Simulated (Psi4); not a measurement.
# CH3BFNO (SMILES NC1(F)BO1) at HF/3-21G

What is the vertical ionisation energy of CH3BFNO at HF/3-21G? 

Program for the calculation: Psi4 1.11.

### Step 1. The system as given

CH3BFNO has 8 atoms, charge 0, and is taken as a singlet. As SMILES, `NC1(F)BO1`. The shape is that of a PBE0-D4/def2-TZVP optimisation. This is one conformer, not always the lowest.

Bond lengths: N1–C2 1.387 Å, C2–F3 1.372 Å, C2–B4 1.510 Å, C2–O5 1.462 Å, B4–O5 1.335 Å, N1–H6 1.009 Å, N1–H7 1.013 Å, B4–H8 1.182 Å. Some angles: N1–C2–F3 113.8°, N1–C2–B4 127.1°, N1–C2–O5 115.3°, F3–C2–B4 118.6°, F3–C2–O5 108.3°, B4–C2–O5 53.3°, C2–B4–O5 61.5°, C2–O5–B4 65.2°, C2–N1–H6 112.2°, C2–N1–H7 112.6°.

### Step 2. Energy and gradient at HF/3-21G

input.in reads:

```
memory 2200 MB

molecule m {
  0 1
  N     -0.81447196     2.17016148     0.34884344
  C      0.10223418    -0.11565124    -0.54726469
  F      0.23073556    -0.25076666    -3.13373283
  B      0.63797154    -2.47024999     0.97339793
  O      2.54527212    -0.89384046     0.48244708
  H     -2.72026076     2.21116854     0.39948810
  H     -0.14229638     3.66909224    -0.63532592
  H      0.33485947    -4.42781728     2.00670017
  units bohr
  symmetry c1
  no_reorient
  no_com
}

set basis 3-21G
set puream true
set e_convergence 1e-09
set d_convergence 1e-08
set scf_type pk

e_tot, wfn = gradient("scf", return_wfn=True)
oeprop(wfn, "DIPOLE", "LOWDIN_CHARGES", "MAYER_INDICES", title="SCF")
print_variables()
```

Started as:

```console
psi4 -i input.in -o input.out -n 1
```

input.out:

```text
[...]
  Running in c1 symmetry.
[...]
  Nuclear repulsion =  167.411286307521351
[...]
  Multiplicity = 1
[...]
  Nalpha       = 19
  Nbeta        = 19
[...]
    Number of basis functions: 51
[...]
   @RHF iter   1:  -291.31419774398387   -6.92611e-01   8.63879e-03 DIIS/ADIIS
[...]
   @RHF iter  12:  -291.40664809433611   -4.32010e-12   8.91107e-09 DIIS
[...]
    Orbital Energies [Eh]
    ---------------------
    Doubly Occupied:
       1A    -26.157917     2A    -20.506772     3A    -15.496014
       4A    -11.338958     5A     -7.632274     6A     -1.606485
       7A     -1.439715     8A     -1.219187     9A     -0.869640
      10A     -0.767434    11A     -0.726659    12A     -0.702155
      13A     -0.667747    14A     -0.636686    15A     -0.614437
      16A     -0.554369    17A     -0.526494    18A     -0.440952
      19A     -0.423132
[...]
  @RHF Final Energy:  -291.40664809433611
   => Energetics <=
    Nuclear Repulsion Energy =            167.4112863075213511
    One-Electron Energy =                -732.9818171807135059
    Two-Electron Energy =                 274.1638827788560775
    Total Energy =                       -291.4066480943361057
[...]
  -Total Gradient:
     Atom            X                  Y                   Z
    ------   -----------------  -----------------  -----------------
       1        0.013693323920    -0.007176536296     0.013047794344
       2        0.003110600813    -0.006298992952     0.001452804906
       3        0.002770285755     0.001619044534     0.011018311232
       4        0.019806616902     0.032870354852    -0.013554095556
       5       -0.035398275629    -0.014041794000    -0.001516068963
       6       -0.003556197391    -0.002182705734    -0.005990485406
       7       -0.001367791477     0.001705178582    -0.007485894799
       8        0.000941437106    -0.006494548986     0.003027634243
[...]
 Multipole Moments:
 ------------------------------------------------------------------------------------
     Multipole            Electronic (a.u.)      Nuclear  (a.u.)        Total (a.u.)
 ------------------------------------------------------------------------------------
 L = 1.  Multiply by 2.5417464519 to convert [e a0] to [Debye]
 Dipole X            :        -19.0484545           18.0130584           -1.0353961
 Dipole Y            :          5.8616861           -5.8092072            0.0524790
 Dipole Z            :         18.7413361          -18.5478509            0.1934853
 Magnitude           :                                                    1.0546259
[...]
```

Wall time 4.5 s (1 thread of AMD EPYC 7R43 (Zen 3), shared host); peak memory 0.18 GiB.

### Step 3. The doublet cation: the energy at UHF/3-21G

calc.dat reads:

```
memory 2200 mb

molecule geom {
  1 2
  N     -0.81447196     2.17016148     0.34884344
  C      0.10223418    -0.11565124    -0.54726469
  F      0.23073556    -0.25076666    -3.13373283
  B      0.63797154    -2.47024999     0.97339793
  O      2.54527212    -0.89384046     0.48244708
  H     -2.72026076     2.21116854     0.39948810
  H     -0.14229638     3.66909224    -0.63532592
  H      0.33485947    -4.42781728     2.00670017
  units au
  symmetry c1
  no_reorient
  no_com
}

set globals {
  basis 3-21G
  reference uhf
  puream true
  e_convergence 1e-09
  d_convergence 1e-08
  scf_type pk
  maxiter 100
}

e_tot, wfn = energy("scf", return_wfn=True)
oeprop(wfn, "DIPOLE", "LOWDIN_CHARGES", "WIBERG_LOWDIN_INDICES")
```

Started as:

```console
psi4 -n 1 calc.dat calc.out
```

calc.out:

```text
[...]
  Running in c1 symmetry.
[...]
  Nuclear repulsion =  167.411286307521351
[...]
  Multiplicity = 2
[...]
  Nalpha       = 19
  Nbeta        = 18
[...]
    Number of basis functions: 51
[...]
   @UHF iter   1:  -290.87687680142074   -2.55290e-01   9.83284e-03 DIIS/ADIIS
[...]
   @UHF iter  24:  -291.03108805512915   -2.38742e-12   8.70036e-09 DIIS
[...]
   @S^2 Observed:                7.711971463E-01
[...]
    Orbital Energies [Eh]
    ---------------------
    Alpha Occupied:
       1A    -26.453900     2A    -20.875216     3A    -15.743162
       4A    -11.677453     5A     -7.957760     6A     -1.897819
       7A     -1.792312     8A     -1.482782     9A     -1.207095
      10A     -1.073962    11A     -1.013409    12A     -1.006530
      13A     -0.954112    14A     -0.906682    15A     -0.895664
      16A     -0.858329    17A     -0.849600    18A     -0.771007
      19A     -0.682183
    Alpha Virtual:
      20A     -0.149996    21A     -0.032943    22A      0.013566
      23A      0.060581    24A      0.078931    25A      0.110221
[...]
  @UHF Final Energy:  -291.03108805512915
   => Energetics <=
    Nuclear Repulsion Energy =            167.4112863075213511
    One-Electron Energy =                -721.9152992546128189
    Two-Electron Energy =                 263.4729248919623501
    Total Energy =                       -291.0310880551291461
  UHF NO Occupations:
  HONO-2 :   17  A 1.9993501
  HONO-1 :   18  A 1.9911443
[...]
 Multipole Moments:
 ------------------------------------------------------------------------------------
     Multipole            Electronic (a.u.)      Nuclear  (a.u.)        Total (a.u.)
 ------------------------------------------------------------------------------------
 L = 1.  Multiply by 2.5417464519 to convert [e a0] to [Debye]
 Dipole X            :        -18.4160373           18.0130584           -0.4029789
 Dipole Y            :          5.0219687           -5.8092072           -0.7872384
 Dipole Z            :         18.8916846          -18.5478509            0.3438337
 Magnitude           :                                                    0.9488720
[...]
```

It took 4.2 s on 1 thread of AMD EPYC 7R43 (Zen 3), shared host; peak memory 0.19 GiB.

### Step 4. What came out

Level: HF/3-21G.

| quantity | value |
| --- | --- |
| singlet CH3BFNO: total energy | -291.40665 Eh |
| singlet CH3BFNO: dipole moment | 2.68 D |
| singlet CH3BFNO: HOMO energy | -11.51 eV |
| singlet CH3BFNO: LUMO energy | 3.45 eV |
| singlet CH3BFNO: HOMO–LUMO gap | 14.96 eV |
| singlet CH3BFNO: largest force on an atom | 2.093 eV/Å |
| doublet cation: total energy | -291.03109 Eh |
| doublet cation: HOMO energy (highest over α and β) | -18.45 eV |
| doublet cation: LUMO energy (lowest over α and β) | -8.87 eV |
| doublet cation: ⟨S²⟩ | 0.771 |
| vertical ionisation energy (to the doublet cation) | 10.220 eV |

**Reading.** Removing an electron at fixed nuclei costs 10.22 eV (236 kcal/mol). The largest force (singlet CH3BFNO) is 2.09 eV/Å: the shape isn't a stationary point for this species at this level. The negative HOMO energy of the first species, 11.51 eV, lies 1.29 eV above that difference.
